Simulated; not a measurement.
Working through harmonic frequencies at the relaxed geometry of C₂H₃AsO₂, SMILES O=C1CO[AsH]1

Program: an electronic-structure code, Python API.

Contents of `c2h3aso2.xyz`:
```text
8

O    -1.75490   -1.17730    0.20560
C    -0.78990   -0.52790   -0.09680
C    -0.15800    0.77950    0.28690
O     1.13920    0.80670   -0.43840
As    0.74950   -0.80210   -1.27010
H    -0.76460    1.65730    0.01870
H     0.12290    0.78930    1.39270
H     1.54800   -1.58270   -0.15430
```

The cells in order, each with its output:

In [1]:
```python
import dft as az
import numpy as np
```

In [2]:
```python
c2h3aso2 = az.Crystal.molecule_from_extxyz("c2h3aso2.xyz")
```

In [3]:
```python
calculation = (
    c2h3aso2.calculation()
    .basis(gaussian="def2-SVP")
    .functional("b3lyp")
)
symbols = [site.symbol for site in c2h3aso2.cartesian_sites]
start = np.array([site.position_ang for site in c2h3aso2.cartesian_sites], dtype=float)
def progress(event):
    if event["event"] == "relax_step":
        row = event["data"]
        print(f"step {row['step']:3d}  E = {row['lagrangian_ev']:.6f} eV  max force {row['allowed_force_max_ev_ang']:.4f} eV/A")


data = calculation.relax(force_tolerance=0.003, max_steps=100).session().plan().execute(on_event=progress).report
end = np.array(data["positions_ang"])
```
```text
step   1  E = -67045.300657 eV  max force 2.4396 eV/A
step   2  E = -67045.674645 eV  max force 1.4326 eV/A
step   3  E = -67045.735950 eV  max force 0.7461 eV/A
step   4  E = -67045.742813 eV  max force 0.6975 eV/A
step   5  E = -67045.770727 eV  max force 0.2959 eV/A
step   6  E = -67045.772968 eV  max force 0.1277 eV/A
step   7  E = -67045.774223 eV  max force 0.0419 eV/A
step   8  E = -67045.774897 eV  max force 0.0658 eV/A
step   9  E = -67045.775096 eV  max force 0.0265 eV/A
step  10  E = -67045.775163 eV  max force 0.0162 eV/A
step  11  E = -67045.775195 eV  max force 0.0030 eV/A
```

In [4]:
```python
print("bond        before    after (A)")
for i, j in [(0, 1), (1, 2), (1, 4), (2, 3), (2, 5), (2, 6), (3, 4), (4, 7)]:
    d0, d1 = (np.linalg.norm(xyz[i] - xyz[j]) for xyz in (start, end))
    print(f"{symbols[i]}{i}-{symbols[j]}{j}".ljust(10), f"{d0:8.4f} {d1:8.4f}")
```
```text
bond        before    after (A)
O0-C1        1.2018   1.1856
C1-C2        1.5019   1.5341
C1-As4       1.9549   2.0880
C2-O3        1.4864   1.4161
C2-H5        1.1002   1.1077
C2-H6        1.1410   1.1100
O3-As4       1.8525   1.8487
As4-H7       1.5786   1.5482
```

In [5]:
```python
minimum = az.Crystal.molecule()
for symbol, xyz in zip(symbols, end):
    minimum = minimum.atom(symbol, xyz.tolist())
vibrating = (
    minimum.calculation()
    .basis(gaussian="def2-SVP")
    .functional("b3lyp")
    .phonons(temperatures=(298.15, 498.15, 100))
)
vib = vibrating.run(threads=1).report["vibrations"]
sums = vib["harmonic_sums"]
modes = [m["omega_inv_cm"] for m in sums["modes_at_gamma"] if m["rigid_motion"] == "no"]
for number, w in enumerate(modes, start=1):
    print(f"mode {number:2d} {w:9.1f} 1/cm {w / 8065.544 * 1000:8.2f} meV")
print("imaginary modes:", sum(w < 0 for w in modes), " zero-point energy:", round(sums["zero_point_energy_ev"], 4), "eV")
print("T (K)   F_vib (eV)   S_vib (meV/K)   C_vib (meV/K)")
for row in zip(sums["temperatures_k"], sums["vibrational_free_energy_ev"], vib["entropy_ev_per_k"], vib["heat_capacity_ev_per_k"]):
    print(f"{row[0]:6.1f} {row[1]:11.4f} {1000 * row[2]:13.4f} {1000 * row[3]:15.4f}")
```
```text
mode  1     137.9 1/cm    17.09 meV
mode  2     263.1 1/cm    32.62 meV
mode  3     358.1 1/cm    44.40 meV
mode  4     492.7 1/cm    61.08 meV
mode  5     563.9 1/cm    69.92 meV
mode  6     643.1 1/cm    79.74 meV
mode  7     688.7 1/cm    85.39 meV
mode  8     786.3 1/cm    97.48 meV
mode  9     936.4 1/cm   116.10 meV
mode 10     979.0 1/cm   121.38 meV
mode 11    1063.0 1/cm   131.80 meV
mode 12    1166.2 1/cm   144.59 meV
mode 13    1292.9 1/cm   160.30 meV
mode 14    1448.3 1/cm   179.56 meV
mode 15    1925.2 1/cm   238.69 meV
mode 16    2080.2 1/cm   257.91 meV
mode 17    2980.7 1/cm   369.56 meV
mode 18    3037.4 1/cm   376.59 meV
imaginary modes: 0  zero-point energy: 1.2921 eV
T (K)   F_vib (eV)   S_vib (meV/K)   C_vib (meV/K)
 298.1      1.2523        0.3515          0.5081
 398.1      1.2086        0.5231          0.6808
 498.1      1.1478        0.6911          0.8194
```

In [6]:
```python
heavier = vibrating.phonons(masses={"H": 2.014102}).run(threads=1).report["vibrations"]["harmonic_sums"]
print("deuterated (1/cm):", " ".join(f"{m['omega_inv_cm']:.0f}" for m in heavier["modes_at_gamma"] if m["rigid_motion"] == "no"))
print("zero-point energy falls by", round(sums["zero_point_energy_ev"] - heavier["zero_point_energy_ev"], 4), "eV")
```
```text
deuterated (1/cm): 123 262 302 477 488 528 564 695 808 869 909 983 1085 1117 1482 1925 2166 2254
zero-point energy falls by 0.236 eV
```

What to keep in mind:
- Total energies depend on the basis set; only differences at equal settings carry meaning.
- The frequencies are harmonic and unscaled, in a modest basis. The result belongs to the one conformer reached from this start, and soft torsions count as harmonic oscillators.
- b3lyp holds the VWN-RPA fit, as in Gaussian; the form of ORCA and Turbomole is b3lyp5.
- Timing: 5.4 min on 1 thread of AMD EPYC 7R13 Processor (Zen 3) (shared host), peak memory 0.31 GiB.

(Lines on the test bed's own set-up are left out of the output.)
